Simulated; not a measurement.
# AlB2N3: the cost of one run

Computed with an electronic-structure code (DFT PBE, scalar-relativistic, plane waves, PAW, unless a step's input says otherwise).

## (1) Starting point

It takes space group P3m1 (No. 156, trigonal). Conventional cell: a = 2.763 Å, b = 2.763 Å, c = 6.805 Å, α = 90.00°, β = 90.00°, γ = 120.00°. Al (site symmetry 3m) is surrounded by 4 N at 1.78 to 1.89 Å. Around B (site symmetry 3m) lie 4 N at 1.54 to 1.68 Å. B (site symmetry 3m) is surrounded by 4 N at 1.53 to 1.68 Å. Around N (site symmetry 3m) lie 3 B at 1.68 Å and 1 Al at 1.89 Å. N (site symmetry 3m) has 1 B at 1.53 Å and 3 Al at 1.78 Å as nearest neighbours. Around N (site symmetry 3m) lie 4 B at 1.54 to 1.68 Å.

As a file:

```xyz
6
Lattice="2.7629 0.0000 0.0000 -1.3815 2.3927 0.0000 0.0000 0.0000 6.8048" Properties=species:S:1:pos:R:3 pbc="T T T"
Al    1.3815    0.7976    2.2795
B     0.0000    0.0000    6.6681
B     0.0000    1.5952    4.5911
N     1.3815    0.7976    0.3855
N     0.0000    1.5952    3.0655
N     0.0000    0.0000    5.1261
```

The cell was relaxed beforehand at this level, from a generated guess; it needn't be the stable form of this composition. At a tolerance of 0.02 Å it has space group P3m1 (No. 156); it has 7.50 Å³/atom, an uncorrected energy of -0.89 eV/atom over the elements.

## (2) Electronic structure at the relaxed geometry

File input.yaml:

```yaml
crystal:
  lattice:
    - [2.7629054583, 0.0, 0.0]
    - [-1.3814527291, 2.3927463151, 0.0]
    - [0.0, 0.0, 6.8048466942]
  atoms:
    - { symbol: Al, position: [0.6666666667, 0.3333333333, 0.3349780438] }
    - { symbol: B, position: [0.0, 0.0, 0.9799000358] }
    - { symbol: B, position: [0.3333333333, 0.6666666667, 0.6746780806] }
    - { symbol: "N", position: [0.6666666667, 0.3333333333, 0.0566570008] }
    - { symbol: "N", position: [0.3333333333, 0.6666666667, 0.4504805248] }
    - { symbol: "N", position: [0.0, 0.0, 0.7533063143] }
basis:
  ecutwfc: 420
kpoints:
  mp_grid: { grid: [12, 12, 4] }
  band_path:
    path:
      - [[0.0, 0.0, 0.0], [0.5, 0.0, 0.0], [0.33333333, 0.33333333, 0.0], [0.0, 0.0, 0.0], [0.0, 0.0, 0.5], [0.5, 0.0, 0.5], [0.33333333, 0.33333333, 0.5], [0.0, 0.0, 0.5]]
      - [[0.5, 0.0, 0.5], [0.5, 0.0, 0.0]]
      - [[0.33333333, 0.33333333, 0.5], [0.33333333, 0.33333333, 0.0]]
    npoints: 14
hamiltonian:
  xc: pbe
scf:
  occupations: { method: gaussian, width: 0.02 }
  n_extra_bands: 15
output:
  forces: true
  stress: true
  eigenvalues: true
  populations: true
  dos: { projected: true, de: 0.02, nscf_kmesh: { grid: [18, 18, 6] } }
  bader: true
  write_density: true
  write_potential: true
  elf: true
  volumetric_format: npy
```

Command:

```bash
$ dft run input.yaml --threads 1 --pin off --max-ram 2560MiB --backend cpu --events-out ev --progress --plain --runs-dir out
```

Q: Estimate wall time and peak memory on 1 thread of Arm Neoverse V2, shared host.

About 77 s, with a peak of 0.38 GiB.
